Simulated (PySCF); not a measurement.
# CdP⁺ (triplet): changing the method

Starting from one script, swap the method and compare what comes out for CdP⁺ (triplet).

Method: method and basis as typed in the scripts; program: PySCF 2.14.0.

2 further runs of the same task are left out: 1 for a known fault of the program, 1 that didn't finish.

### Step 1. The system as given

CdP⁺ (triplet): 2 atoms, charge 1, spin multiplicity 3.

Bond lengths: Cd1–P2 2.565 Å.

### Step 2. Base script

input.py

```python
from pyscf import gto, scf, mp

mol = gto.M(
    atom='Cd 0 0 0; P 0 0 2.565',
    basis='3-21g',
    charge=1,
    spin=2,
    verbose=3,
)
mf = scf.UHF(mol)
mf = mf.newton()
mf.kernel()
mp.MP2(mf).kernel()
mf.dip_moment()
print('orbital energies (hartree):', [e[max(0, n-3):n+3].round(4) for e, n in zip(mf.mo_energy, mol.nelec)])
```

Run with:

```console
> python input.py
```

Log:

```text
WARN: HOMO -0.192045357078433 >= LUMO -0.192045357078439

converged SCF energy = -5778.58953399061  <S^2> = 2.577054  2S+1 = 3.3627691
E(UMP2) = -5778.71319772204  E_corr = -0.123663731423359
E(SCS-UMP2) = -5778.70325937322  E_corr = -0.113725382607727

WARN: System has nonzero charge 1; the dipole moment is origin-dependent.
Location of origin: [0. 0. 0.]

Dipole moment(X, Y, Z, Debye):  0.00000,  0.00000,  1.62628
orbital energies (hartree): [array([-0.6112, -0.5918, -0.5918, -0.2042, -0.1104, -0.1104]), array([-1.0502, -0.7991, -0.5088, -0.1961, -0.1788, -0.1788])]
```

Wall time 0.98 s (1 thread, shared host).

In short: E(SCF) = -5778.589534 Eh, E(MP2) − E(SCF) = -0.12366 Eh, ⟨S²⟩ = 2.577.

⟨S²⟩ = 2.58 against 2.00 for a pure state: the determinant is spin-contaminated. No relativity is included for the heavy element. The bond length is a typed value, not an optimised one. The dipole of an ion depends on the origin. The triplet is typed in the script; nothing here shows that it is the ground state.

### Step 3. SCF alone

Run 1 changes step after the SCF: mp2 → none.

input.py: that of step 2 with these lines changed.

```diff
@@ -1,2 +1,2 @@
-from pyscf import gto, scf, mp
+from pyscf import gto, scf
 
@@ -12,3 +12,2 @@
 mf.kernel()
-mp.MP2(mf).kernel()
 mf.dip_moment()
```

Run with:

```console
> python input.py
```

Log:

```text
WARN: HOMO -0.192045357078433 >= LUMO -0.192045357078439

converged SCF energy = -5778.58953399061  <S^2> = 2.577054  2S+1 = 3.3627691

WARN: System has nonzero charge 1; the dipole moment is origin-dependent.
Location of origin: [0. 0. 0.]

Dipole moment(X, Y, Z, Debye):  0.00000,  0.00000,  1.62628
orbital energies (hartree): [array([-0.6112, -0.5918, -0.5918, -0.2042, -0.1104, -0.1104]), array([-1.0502, -0.7991, -0.5088, -0.1961, -0.1788, -0.1788])]
```

It took 0.88 s on 1 thread, shared host.

Result: E(SCF) = -5778.589534 Eh (no change), ⟨S²⟩ = 2.577.

### Step 4. CASSCF (ROHF)

Run 2 changes step after the SCF: mp2 → casscf; SCF type: UHF → ROHF; active space: none → 4 electrons in 4 orbitals.

input.py

```python
from pyscf import gto, scf, mcscf

mol = gto.M(
    atom='Cd 0 0 0; P 0 0 2.565',
    basis='3-21g',
    charge=1,
    spin=2,
    verbose=3,
)
mf = scf.ROHF(mol)
mf = mf.newton()
mf.kernel()
mc = mcscf.CASSCF(mf, 4, 4)
mc.kernel()
mc.analyze()
mf.dip_moment()
print('orbital energies (hartree):', mf.mo_energy[..., max(0, mol.nelec[1]-3):mol.nelec[0]+3].round(4))
```

Run with:

```console
> python input.py
```

Log:

```text
converged SCF energy = -5778.5724191443
CASSCF energy = -5778.60089168573
CASCI E = -5778.60089168573  E(CI) = -4.00663893094588  S^2 = 2.0000000

WARN: System has nonzero charge 1; the dipole moment is origin-dependent.
Location of origin: [0. 0. 0.]

Dipole moment(X, Y, Z, Debye):  0.00000,  0.00000, -0.78632
orbital energies (hartree): [-1.0563 -0.8985 -0.5258 -0.3433 -0.3433 -0.2291 -0.1238 -0.1238]
```

Run time: 1.4 s. Hardware: 1 thread, shared host.

This run: E(SCF) = -5778.572419 Eh (+0.4657 eV from the base), E(CAS) − E(SCF) = -0.02847 Eh.

### Step 5. MP2

Run 3 changes frozen orbitals: none → 19.

input.py: that of step 2 with these lines changed.

```diff
@@ -12,3 +12,3 @@
 mf.kernel()
-mp.MP2(mf).kernel()
+mp.MP2(mf, frozen=19).kernel()
 mf.dip_moment()
```

Run with:

```console
> python input.py
```

Log:

```text
WARN: HOMO -0.192045357078433 >= LUMO -0.192045357078439

converged SCF energy = -5778.58953399061  <S^2> = 2.577054  2S+1 = 3.3627691
E(UMP2) = -5778.70255994254  E_corr = -0.113025951927707
E(SCS-UMP2) = -5778.69387494767  E_corr = -0.104340957050749

WARN: System has nonzero charge 1; the dipole moment is origin-dependent.
Location of origin: [0. 0. 0.]

Dipole moment(X, Y, Z, Debye):  0.00000,  0.00000,  1.62628
orbital energies (hartree): [array([-0.6112, -0.5918, -0.5918, -0.2042, -0.1104, -0.1104]), array([-1.0502, -0.7991, -0.5088, -0.1961, -0.1788, -0.1788])]
```

It took 0.93 s on 1 thread, shared host.

Result: E(SCF) = -5778.589534 Eh (no change), E(MP2) − E(SCF) = -0.11303 Eh, ⟨S²⟩ = 2.577.

### Step 6. Pbesol (UKS)

Run 4 changes functional: none (Hartree–Fock) → pbesol; SCF type: UHF → UKS; step after the SCF: mp2 → analyze.

input.py

```python
from pyscf import gto, dft

mol = gto.M(
    atom='Cd 0 0 0; P 0 0 2.565',
    basis='3-21g',
    charge=1,
    spin=2,
    verbose=3,
)
mf = dft.UKS(mol, xc='pbesol')
mf = mf.newton()
mf.kernel()
mf.analyze()
print('orbital energies (hartree):', [e[max(0, n-3):n+3].round(4) for e, n in zip(mf.mo_energy, mol.nelec)])
```

Run with:

```console
> python input.py
```

Log:

```text
converged SCF energy = -5777.90404103859  <S^2> = 2.0423974  2S+1 = 3.028133
**** MO energy ****
                             alpha | beta                alpha | beta
MO #1   energy= -936.734429821418  | -936.734543256021  occ= 1 | 1
MO #2   energy= -136.763329679423  | -136.763206955401  occ= 1 | 1
MO #3   energy= -127.115468889098  | -127.115386059196  occ= 1 | 1
MO #4   energy= -127.115347831345  | -127.115282661671  occ= 1 | 1
MO #5   energy= -127.115347831345  | -127.115282661671  occ= 1 | 1
MO #6   energy= -75.8636835621289  | -75.8556111290093  occ= 1 | 1
MO #7   energy= -25.7335607204523  | -25.7335793116045  occ= 1 | 1
MO #8   energy= -21.6292621223927  | -21.6292931401067  occ= 1 | 1
MO #9   energy= -21.6292621223926  | -21.6292931401067  occ= 1 | 1
MO #10  energy= -21.6281077041301  | -21.6280440369531  occ= 1 | 1
MO #11  energy= -15.0132605413159  | -15.0132573232988  occ= 1 | 1
MO #12  energy= -15.0132601901962  | -15.0132569728547  occ= 1 | 1
MO #13  energy= -15.0124617221812  | -15.0123689277471  occ= 1 | 1
MO #14  energy= -15.0124617221812  | -15.0123576688106  occ= 1 | 1
MO #15  energy= -15.0124428678985  | -15.0123576688105  occ= 1 | 1
MO #16  energy= -6.49300820890517  | -6.48424189719819  occ= 1 | 1
MO #17  energy= -4.72487970944232  | -4.71749797847905  occ= 1 | 1
MO #18  energy= -4.72483793152566  | -4.7113430409669   occ= 1 | 1
MO #19  energy= -4.72483793152564  | -4.71134304096689  occ= 1 | 1
MO #20  energy= -3.89226288304941  | -3.89207802560325  occ= 1 | 1
MO #21  energy= -2.58143773046652  | -2.58124434669845  occ= 1 | 1
MO #22  energy= -2.57824029502724  | -2.5782690063614   occ= 1 | 1
MO #23  energy= -2.5782402950272   | -2.57826900636135  occ= 1 | 1
MO #24  energy= -0.777802114282852 | -0.763149367149107 occ= 1 | 1
MO #25  energy= -0.747525442238359 | -0.748272531954787 occ= 1 | 1
MO #26  energy= -0.747525442238352 | -0.748272531954782 occ= 1 | 1
MO #27  energy= -0.743078752461309 | -0.744141853822936 occ= 1 | 1
MO #28  energy= -0.743077966946878 | -0.744141072137624 occ= 1 | 1
MO #29  energy= -0.720051165832017 | -0.6670632236124   occ= 1 | 1
MO #30  energy= -0.473522969217787 | -0.452115383433686 occ= 1 | 1
MO #31  energy= -0.425508191618759 | -0.349275969549173 occ= 1 | 0
MO #32  energy= -0.425508191618755 | -0.349275969549172 occ= 1 | 0
MO #33  energy= -0.361844049786153 | -0.348223800235989 occ= 0 | 0
MO #34  energy= -0.22838564124465  | -0.225521068771367 occ= 0 | 0
MO #35  energy= -0.228385641244637 | -0.225521068771354 occ= 0 | 0
MO #36  energy= -0.166388814322071 | -0.157002232874326 occ= 0 | 0
MO #37  energy= -0.104435344180811 | -0.0978672600146651 occ= 0 | 0
MO #38  energy= -0.0458163076005971 | -0.0428361002778399 occ= 0 | 0
MO #39  energy= -0.0458163076005694 | -0.0428361002778124 occ= 0 | 0
MO #40  energy= -0.0415211542793542 | -0.0345833687532356 occ= 0 | 0
MO #41  energy= 0.221053610271805  | 0.258281140644791  occ= 0 | 0
MO #42  energy= 0.226434312369556  | 0.281702458847609  occ= 0 | 0
MO #43  energy= 0.226434312369585  | 0.281702458847634  occ= 0 | 0
MO #44  energy= 0.316756863467794  | 0.360711424761397  occ= 0 | 0
MO #45  energy= 0.943692208679838  | 0.939003272125635  occ= 0 | 0
MO #46  energy= 0.943694206714538  | 0.939005453913726  occ= 0 | 0
MO #47  energy= 0.954581772931493  | 0.951381219052986  occ= 0 | 0
MO #48  energy= 0.954581772931519  | 0.951381219053008  occ= 0 | 0
MO #49  energy= 1.04280236369456   | 1.04315418851291   occ= 0 | 0

To work with the spin densities directly, `use mulliken_meta_spin()` only printing them here.

 ** Mulliken spin pop alpha/beta on meta-lowdin orthogonal AOs **
 ** Mulliken Spin Density (per atom)  **
spin density of  0 Cd =     -0.16436
spin density of  1 P =      2.16436
 ** Mulliken pop alpha/beta on meta-lowdin orthogonal AOs **
 ** Mulliken atomic charges   ( Nelec_alpha | Nelec_beta ) **
charge of  0Cd =      0.93011  (    23.45276     23.61713 )
charge of  1P =      0.06989  (     8.54724      6.38287 )

WARN: System has nonzero charge 1; the dipole moment is origin-dependent.
Location of origin: [0. 0. 0.]

Dipole moment(X, Y, Z, Debye):  0.00000,  0.00000,  1.30256
orbital energies (hartree): [array([-0.4735, -0.4255, -0.4255, -0.3618, -0.2284, -0.2284]), array([-0.7441, -0.6671, -0.4521, -0.3493, -0.3493, -0.3482])]
```

Wall time 4.8 s (1 thread, shared host).

Outcome: E(SCF) = -5777.904041 Eh, ⟨S²⟩ = 2.042.

### Step 7. Tpssh (UKS)

Run 5 changes functional: none (Hartree–Fock) → tpssh; SCF type: UHF → UKS; step after the SCF: mp2 → analyze.

input.py

```python
from pyscf import gto, dft

mol = gto.M(
    atom='Cd 0 0 0; P 0 0 2.565',
    basis='3-21g',
    charge=1,
    spin=2,
    verbose=3,
)
mf = dft.UKS(mol, xc='tpssh')
mf = mf.newton()
mf.kernel()
mf.analyze()
print('orbital energies (hartree):', [e[max(0, n-3):n+3].round(4) for e, n in zip(mf.mo_energy, mol.nelec)])
```

Run with:

```console
> python input.py
```

Log:

```text
converged SCF energy = -5781.38174751323  <S^2> = 2.0540188  2S+1 = 3.0357989
**** MO energy ****
                             alpha | beta                alpha | beta
MO #1   energy= -939.417471086011  | -939.417614237099  occ= 1 | 1
MO #2   energy= -137.450059277252  | -137.449967486125  occ= 1 | 1
MO #3   energy= -127.635687379282  | -127.635613143035  occ= 1 | 1
MO #4   energy= -127.635687379282  | -127.635613143034  occ= 1 | 1
MO #5   energy= -127.635585381338  | -127.635499711549  occ= 1 | 1
MO #6   energy= -76.6309911319462  | -76.621700294475   occ= 1 | 1
MO #7   energy= -26.0696291872257  | -26.0697464385567  occ= 1 | 1
MO #8   energy= -21.8807675043252  | -21.8808225971312  occ= 1 | 1
MO #9   energy= -21.8807675043251  | -21.8808225971311  occ= 1 | 1
MO #10  energy= -21.8793797833899  | -21.879342017546   occ= 1 | 1
MO #11  energy= -15.1546018018465  | -15.1545757828562  occ= 1 | 1
MO #12  energy= -15.1546014930569  | -15.1545754736157  occ= 1 | 1
MO #13  energy= -15.1536592637459  | -15.1535075902057  occ= 1 | 1
MO #14  energy= -15.1536592637458  | -15.1535075902056  occ= 1 | 1
MO #15  energy= -15.1535056380568  | -15.1533931947814  occ= 1 | 1
MO #16  energy= -6.67966775335723  | -6.67058123447838  occ= 1 | 1
MO #17  energy= -4.8306787184032   | -4.82144933479337  occ= 1 | 1
MO #18  energy= -4.83067871840318  | -4.81445234135464  occ= 1 | 1
MO #19  energy= -4.8288251732713   | -4.81445234135462  occ= 1 | 1
MO #20  energy= -4.01455643440415  | -4.014496803831    occ= 1 | 1
MO #21  energy= -2.6749285572809   | -2.67462467551418  occ= 1 | 1
MO #22  energy= -2.67230413759849  | -2.67233712504225  occ= 1 | 1
MO #23  energy= -2.67230413759846  | -2.67233712504221  occ= 1 | 1
MO #24  energy= -0.815574032193273 | -0.799591915318531 occ= 1 | 1
MO #25  energy= -0.786480313647101 | -0.787319801547157 occ= 1 | 1
MO #26  energy= -0.786480313647093 | -0.787319801547147 occ= 1 | 1
MO #27  energy= -0.782674280459215 | -0.784079368637717 occ= 1 | 1
MO #28  energy= -0.782673248647186 | -0.784078384405054 occ= 1 | 1
MO #29  energy= -0.757646329530374 | -0.683755182417051 occ= 1 | 1
MO #30  energy= -0.480010965997979 | -0.454806062962795 occ= 1 | 1
MO #31  energy= -0.445157067738362 | -0.332062888190361 occ= 1 | 0
MO #32  energy= -0.445157067738361 | -0.324518480117938 occ= 1 | 0
MO #33  energy= -0.345799484209627 | -0.324518480117937 occ= 0 | 0
MO #34  energy= -0.213983531625905 | -0.208998496848457 occ= 0 | 0
MO #35  energy= -0.213983531625905 | -0.208998496848456 occ= 0 | 0
MO #36  energy= -0.15177680567902  | -0.142547546971174 occ= 0 | 0
MO #37  energy= -0.0947581389564082 | -0.0922640093713736 occ= 0 | 0
MO #38  energy= -0.0382375230527746 | -0.0375615781130562 occ= 0 | 0
MO #39  energy= -0.0382375230527643 | -0.037561578113046 occ= 0 | 0
MO #40  energy= -0.029450680684824 | -0.0232290800712429 occ= 0 | 0
MO #41  energy= 0.264317042390804  | 0.300719646754613  occ= 0 | 0
MO #42  energy= 0.268159261416477  | 0.322186361494526  occ= 0 | 0
MO #43  energy= 0.268159261416478  | 0.32218636149453   occ= 0 | 0
MO #44  energy= 0.361223026337287  | 0.402262899755902  occ= 0 | 0
MO #45  energy= 0.995390524724781  | 0.989221278505714  occ= 0 | 0
MO #46  energy= 0.995390872556223  | 0.989221832501178  occ= 0 | 0
MO #47  energy= 1.0070816030684    | 1.00255804067906   occ= 0 | 0
MO #48  energy= 1.00708160306841   | 1.00255804067908   occ= 0 | 0
MO #49  energy= 1.09785288454805   | 1.09725410576637   occ= 0 | 0

To work with the spin densities directly, `use mulliken_meta_spin()` only printing them here.

 ** Mulliken spin pop alpha/beta on meta-lowdin orthogonal AOs **
 ** Mulliken Spin Density (per atom)  **
spin density of  0 Cd =     -0.19411
spin density of  1 P =      2.19411
 ** Mulliken pop alpha/beta on meta-lowdin orthogonal AOs **
 ** Mulliken atomic charges   ( Nelec_alpha | Nelec_beta ) **
charge of  0Cd =      0.96879  (    23.41855     23.61266 )
charge of  1P =      0.03121  (     8.58145      6.38734 )

WARN: System has nonzero charge 1; the dipole moment is origin-dependent.
Location of origin: [0. 0. 0.]

Dipole moment(X, Y, Z, Debye):  0.00000,  0.00000,  0.69323
orbital energies (hartree): [array([-0.48  , -0.4452, -0.4452, -0.3458, -0.214 , -0.214 ]), array([-0.7841, -0.6838, -0.4548, -0.3321, -0.3245, -0.3245])]
```

It took 11 s on 1 thread, shared host.

Outcome: E(SCF) = -5781.381748 Eh, ⟨S²⟩ = 2.054.

### Step 8. Camb3lyp (UKS)

Run 6 changes functional: none (Hartree–Fock) → camb3lyp; SCF type: UHF → UKS; step after the SCF: mp2 → analyze.

input.py

```python
from pyscf import gto, dft

mol = gto.M(
    atom='Cd 0 0 0; P 0 0 2.565',
    basis='3-21g',
    charge=1,
    spin=2,
    verbose=3,
)
mf = dft.UKS(mol, xc='camb3lyp')
mf = mf.newton()
mf.kernel()
mf.analyze()
print('orbital energies (hartree):', [e[max(0, n-3):n+3].round(4) for e, n in zip(mf.mo_energy, mol.nelec)])
```

Run with:

```console
> python input.py
```

Log:

```text
converged SCF energy = -5781.81348777373  <S^2> = 2.1049743  2S+1 = 3.0691851
**** MO energy ****
                             alpha | beta                alpha | beta
MO #1   energy= -939.895910442091  | -939.896154864321  occ= 1 | 1
MO #2   energy= -137.892054557579  | -137.892059348372  occ= 1 | 1
MO #3   energy= -128.120259390393  | -128.120228288484  occ= 1 | 1
MO #4   energy= -128.120259390393  | -128.120228288484  occ= 1 | 1
MO #5   energy= -128.120235114358  | -128.12018202598   occ= 1 | 1
MO #6   energy= -76.8425920156188  | -76.8326934539159  occ= 1 | 1
MO #7   energy= -26.2757679190492  | -26.2760832988962  occ= 1 | 1
MO #8   energy= -22.1040632328312  | -22.1042705251442  occ= 1 | 1
MO #9   energy= -22.1040632328312  | -22.1042705251442  occ= 1 | 1
MO #10  energy= -22.1030268361936  | -22.1030187880411  occ= 1 | 1
MO #11  energy= -15.3739181431973  | -15.3740222016847  occ= 1 | 1
MO #12  energy= -15.3739178494681  | -15.374021906554   occ= 1 | 1
MO #13  energy= -15.3731516698088  | -15.3730573715191  occ= 1 | 1
MO #14  energy= -15.3731516698087  | -15.3730573715191  occ= 1 | 1
MO #15  energy= -15.3730014781038  | -15.3729250957707  occ= 1 | 1
MO #16  energy= -6.8215517452558   | -6.81076355051608  occ= 1 | 1
MO #17  energy= -4.98676038978779  | -4.97563054447706  occ= 1 | 1
MO #18  energy= -4.98676038978778  | -4.96840529143634  occ= 1 | 1
MO #19  energy= -4.98545224719316  | -4.96840529143633  occ= 1 | 1
MO #20  energy= -4.14634380103657  | -4.14685193662531  occ= 1 | 1
MO #21  energy= -2.7980063416042   | -2.79787143243935  occ= 1 | 1
MO #22  energy= -2.79496635936146  | -2.79534070375173  occ= 1 | 1
MO #23  energy= -2.79496635936144  | -2.79534070375171  occ= 1 | 1
MO #24  energy= -0.915404024563693 | -0.898248170002726 occ= 1 | 1
MO #25  energy= -0.885789996314621 | -0.886300541821561 occ= 1 | 1
MO #26  energy= -0.885789996314612 | -0.886300541821554 occ= 1 | 1
MO #27  energy= -0.88152520771997  | -0.882905228970924 occ= 1 | 1
MO #28  energy= -0.881524578916228 | -0.882904614930529 occ= 1 | 1
MO #29  energy= -0.855058825099056 | -0.773373990232484 occ= 1 | 1
MO #30  energy= -0.542031648625901 | -0.512450254969006 occ= 1 | 1
MO #31  energy= -0.514434045781039 | -0.290777776729686 occ= 1 | 0
MO #32  energy= -0.514434045781036 | -0.27082811373097  occ= 1 | 0
MO #33  energy= -0.304699622635431 | -0.270828113730969 occ= 0 | 0
MO #34  energy= -0.177689063675385 | -0.169716437299218 occ= 0 | 0
MO #35  energy= -0.177689063675383 | -0.169716437299217 occ= 0 | 0
MO #36  energy= -0.115698390872789 | -0.10911507106903  occ= 0 | 0
MO #37  energy= -0.0664318443421067 | -0.0657257588555296 occ= 0 | 0
MO #38  energy= -0.0137151371336712 | -0.0155999936481462 occ= 0 | 0
MO #39  energy= -0.0137151371336631 | -0.015599993648145 occ= 0 | 0
MO #40  energy= 0.00625950117187546 | 0.0120801611391489 occ= 0 | 0
MO #41  energy= 0.313649987074787  | 0.339904433841792  occ= 0 | 0
MO #42  energy= 0.322468672099157  | 0.364347102960611  occ= 0 | 0
MO #43  energy= 0.322468672099176  | 0.364347102960631  occ= 0 | 0
MO #44  energy= 0.415599672956249  | 0.442056689958631  occ= 0 | 0
MO #45  energy= 1.07662263349756   | 1.07173672557305   occ= 0 | 0
MO #46  energy= 1.07662489390334   | 1.07173867181665   occ= 0 | 0
MO #47  energy= 1.08711879892756   | 1.08392259186612   occ= 0 | 0
MO #48  energy= 1.08711879892756   | 1.08392259186613   occ= 0 | 0
MO #49  energy= 1.17682641482329   | 1.17665733352982   occ= 0 | 0

To work with the spin densities directly, `use mulliken_meta_spin()` only printing them here.

 ** Mulliken spin pop alpha/beta on meta-lowdin orthogonal AOs **
 ** Mulliken Spin Density (per atom)  **
spin density of  0 Cd =     -0.28213
spin density of  1 P =      2.28213
 ** Mulliken pop alpha/beta on meta-lowdin orthogonal AOs **
 ** Mulliken atomic charges   ( Nelec_alpha | Nelec_beta ) **
charge of  0Cd =      0.93601  (    23.39093     23.67306 )
charge of  1P =      0.06399  (     8.60907      6.32694 )

WARN: System has nonzero charge 1; the dipole moment is origin-dependent.
Location of origin: [0. 0. 0.]

Dipole moment(X, Y, Z, Debye):  0.00000, -0.00000,  1.02024
orbital energies (hartree): [array([-0.542 , -0.5144, -0.5144, -0.3047, -0.1777, -0.1777]), array([-0.8829, -0.7734, -0.5125, -0.2908, -0.2708, -0.2708])]
```

It took 7.1 s on 1 thread, shared host.

Result: E(SCF) = -5781.813488 Eh, ⟨S²⟩ = 2.105.

### Step 9. Side by side

```csv
run,E(SCF) (hartree),from base (eV),"gap, α spin (eV)",after the SCF
base,-5778.589534,0,10.55,MP2 correlation -3.365 eV
SCF alone,-5778.589534,0.0000,10.55,n/a
CASSCF (ROHF),-5778.572419,+0.4657,n/a,CASSCF correlation -0.775 eV
MP2,-5778.589534,0.0000,10.55,"MP2 correlation -3.076 eV, core frozen"
pbesol (UKS),-5777.904041,not comparable,1.73,n/a
tpssh (UKS),-5781.381748,not comparable,2.70,n/a
camb3lyp (UKS),-5781.813488,not comparable,5.71,n/a
```

Wall time on 1 thread, shared host, start-up included: base 0.98 s; SCF alone 0.88 s; CASSCF (ROHF) 1.4 s; MP2 0.93 s; pbesol (UKS) 4.8 s; tpssh (UKS) 11 s; camb3lyp (UKS) 7.1 s.

In words: The α-spin gap between the frontier levels is 1.7 eV with pbesol (0 % exact exchange) and 2.7 eV with tpssh (10 %). Total energies of different functionals can't be compared with each other; differences within one functional can. The dearest run is “tpssh (UKS)”, at 11 s against 0.98 s.
